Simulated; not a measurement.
# WAu (F-43m): notebook, part 2 of 2

The steps go on from the part before.

**5. Relaxation of the atoms, PBE (strained by +2 %)**

The input, input.yaml:

```yaml
crystal:
  lattice:
    - [0.0, 2.8029388452, 2.74797926]
    - [2.8029388452, 0.0, 2.74797926]
    - [2.8029388452, 2.8029388452, 0.0]
  atoms:
    - { symbol: W, position: [0.0, 0.0, 0.0] }
    - { symbol: Au, position: [0.75, 0.75, 0.75] }
hamiltonian:
  xc: pbe
  pseudopotentials: { kind: paw }
kpoints:
  mp_grid: { grid: [8, 8, 8] }
scf:
  occupations: { method: fermi_dirac, width: 0.05 }
output:
  forces: true
  stress: true
  eigenvalues: true
  write_density: true
  write_potential: true
  elf: true
  volumetric_format: npy
relax:
  f_tol: 0.01
  max_steps: 40
```

Potentials or basis: built-in PAW.

Launch:

```
$ dft run input.yaml --threads 2 --pin off --max-ram 5632MiB --backend cpu --events-out ev --progress --plain --runs-dir out
```

Output:

```text
Warning: output.stress: scf.convergence.dr2_threshold = 1e-7 eV (the SCF's general default) is looser than the 2e-10 eV advised for a printed stress (1e-10 eV for each atom of the cell: 2). What an SCF threshold leaves in a stress goes as its square root, and in the free energy as the threshold itself, and one threshold admits the most on a small cell: of the crystals measured, under no hybrid functional and no lock of the moments, on runs that ended without the residual-converged pass, on stresses that held no estimate of that error, the worst erred by over 100 MPa in a component at 1e-7 eV an atom and by under 5 at 1e-10. Every solve of this run answers to scf.convergence.dr2_threshold, and the tensor of one is reported: a single SCF on the reported geometry and on this run's grids (its basis.xc_grid and basis.ecutrho_ratio typed), with scf.convergence.dr2_threshold at 2e-10 eV or tighter, prints it and tightens no other solve. Else set scf.convergence.dr2_threshold to 2e-10 eV or tighter. The threshold is an SCF's pass mark: one that does not reach it within its budget of iterations ends unconverged, or closes short of it on a stop that the run arms, and scf.convergence.dr2_threshold's page says what that costs each kind of run
Warning: RAYON_NUM_THREADS=2 ignored (pool sized by the plan → 2); use --threads N
Engine: dft, aarch64-unknown-linux-gnu
Pseudopotentials: kind: paw
Pseudopotential: W, paw, valence charge 14, recommended cutoff 420 eV (normal), W.paw
Pseudopotential: Au, paw, valence charge 19, recommended cutoff 420 eV (normal), Au.paw
Functional definition: PBE
  parameter kappa = 0.804
  parameter beta = 0.06672455060314922
  exchange = pbe_x(kappa = kappa, mu = beta*pi^2/3)
  correlation = pbe_c(beta = beta)
Crystal: 2 atoms, lattice volume = 43.179 Å³
Basis set: ecut = 420 eV, 869 PW (Γ), exchange–correlation on 54×54×54 points (8 copies of the dense FFT grid, shifted against one another)
[... 41 lines left out ...]
  E_ewald      = -3853.400326
  E_smearing   = -0.017117  (= −TS)
  E_closure    = 0.000000  (closes the sum)
  Σ components = -23529.931419   (vs F -23529.931419, Δ=0.00e0)
--- Forces (eV/Å), atoms counted from 1 ---
  atom   1  W     -0.00000000     0.00000000     0.00000000
  atom   2  Au     0.00000000    -0.00000000    -0.00000000
  max |Σ_I F_I| component: 9.71e-17 eV/Å
--- Stress (GPa, compression-positive) ---
       23.080503       0.000000       0.000000
       -0.000000      23.080503       0.000000
       -0.000000       0.000000      22.353052
  P = ⅓ Tr σ = 22.8380 GPa (228.380 kbar)
--- Band table (eV; the first three rows and the last of 59) ---
  k-point 0: bands = ["-91.8486", "-58.4190", "-43.2527", "-43.2527", "-43.2425", "-22.7387", "-22.7387", "-22.7245", "7.3418", "9.1142", "9.2148", "9.4200", "9.4490", "9.4490", "14.7406", "14.7406", "14.8520", "17.5688", "17.5878", "24.6307", "27.1885"]
  k-point 1: bands = ["-91.8486", "-58.4192", "-43.2529", "-43.2523", "-43.2424", "-22.7410", "-22.7380", "-22.7249", "7.6098", "9.0413", "9.0989", "9.4025", "9.5589", "9.5696", "14.4721", "14.8020", "14.8856", "17.5136", "17.5223", "24.7576", "25.3410"]
  k-point 2: bands = ["-91.8486", "-58.4199", "-43.2535", "-43.2515", "-43.2422", "-22.7476", "-22.7365", "-22.7244", "8.2750", "9.0147", "9.0369", "9.3921", "9.6541", "9.6639", "13.8801", "14.9842", "15.0724", "17.3906", "17.4091", "22.0075", "24.8236"]
  k-point 58: bands = ["-91.8487", "-58.4214", "-43.2564", "-43.2564", "-43.2341", "-22.7602", "-22.7300", "-22.7300", "8.6393", "8.9210", "9.3701", "9.3701", "10.0644", "11.4495", "12.5577", "15.9755", "17.0859", "17.3866", "17.3866", "19.0980", "19.1251"]
--- Relaxed structure (1 steps of the walk, 1 accepted, 0 SCFs on fresh bases) ---
  F+E_penalty+E_count = -23529.93141909 eV   max|allowed force component| = 1.180e-16 eV/Å
  atoms:
    - { symbol: W, position: [0.0, 0.0, 0.0] }
    - { symbol: Au, position: [0.7500000000000001, 0.7500000000000001, 0.7500000000000001] }
```

rho_z.tsv:

```text
# z_ang	rho[e/angstrom^3]
# format = dft-planar-average/11
# lattice	0.000000000	2.802938845	2.747979260
# lattice	2.802938845	0.000000000	2.747979260
# lattice	2.802938845	2.802938845	0.000000000
# sites	2
# site	74	0.000000000	0.000000000	0.000000000
# site	79	4.204408268	4.204408268	4.121968890
0.000000	1.010046e0
0.146813	9.175958e-1
0.293626	8.228179e-1
0.440439	7.004450e-1
0.587252	5.553949e-1
0.734066	4.121985e-1
[... 19 lines left out ...]
3.670328	1.259241e0
3.817141	1.126457e0
```

Run time: 2.7 s. Hardware: 2 threads of Arm Neoverse V2, shared host; peak memory 0.38 GiB.

Results:

* Free energy: -23529.9314 eV
* Pressure after relaxing: 22.8 GPa
* Band gap on the k mesh: none (metal or under the smearing width)

Stress tensor (GPa, compression positive):
```
23.08  0.00  0.00
 0.00 23.08  0.00
 0.00  0.00 22.35
```

Final structure:
```
W Au
1.0
     0.00000    2.80294    2.74798
     2.80294    0.00000    2.74798
     2.80294    2.80294    0.00000
W Au
1 1
Direct
  0.00000 0.00000 0.00000
  0.75000 0.75000 0.75000
```

Levels at points of the mesh, in eV from the Fermi level:
| k point | band 14 | band 15 | band 16 | band 17 | band 18 | band 19 | band 20 | band 21 |
| --- | --- | --- | --- | --- | --- | --- | --- | --- |
| (0.00, 0.00, 0.00) | -6.16 | -0.87 | -0.87 | -0.76 | 1.96 | 1.98 | 9.02 | 11.58 |
| (0.00, 0.00, -0.50) | -5.43 | -2.13 | -0.27 | -0.19 | 1.67 | 1.74 | 2.47 | 8.63 |
| (0.00, -0.50, -0.50) | -4.18 | -3.12 | 0.40 | 1.39 | 1.84 | 1.94 | 3.41 | 3.68 |
| (-0.50, -0.50, 0.00) | -4.16 | -3.05 | 0.37 | 1.48 | 1.78 | 1.78 | 3.49 | 3.52 |

Caveat: the relaxation stopped at its first step, so nothing moved; the thresholds are loose for stress. Spin-orbit coupling is left out, which matters for the levels of Au, W.

**6. Summary**

| task | level | cell | gap on the mesh (eV) | pressure (GPa) | relaxed volume (Å³/atom) |
| --- | --- | --- | --- | --- | --- |
| relaxation of cell and atoms | revPBE+D4 | relaxed | none | 0.0 | 23.89 |
| relaxation of cell and atoms | BLYP+D3(BJ) | relaxed | none | 0.0 | 24.06 |
| relaxation of the atoms | PBE | atoms relaxed from: strained by -4 % | none | 58.3 | - |
| relaxation of the atoms | PBE | atoms relaxed from: strained by +2 % | none | 22.8 | - |

Alike in all rows: potentials or basis built-in PAW; no spin polarisation; k mesh 8 × 8 × 8; cutoff (eV) 420; smearing fermi-dirac 0.05 eV.

Caveats: the volume moved by over 15 % (some runs); the plane-wave basis is chosen anew once the cell has moved, so the energies of steps on either side of that aren't comparable (some runs); pairwise dispersion overbinds metals, which lowers pressure and volume (some runs); the PAW data sets come from PBE, with cores solved anew for the run's functional, which leaves a small shift of forces and pressure (some runs); the relaxation stopped at its first step, so nothing moved (some runs); the thresholds are loose for stress (some runs).

Total energies depend on the potentials used, so only differences within one code and one set of settings carry meaning.
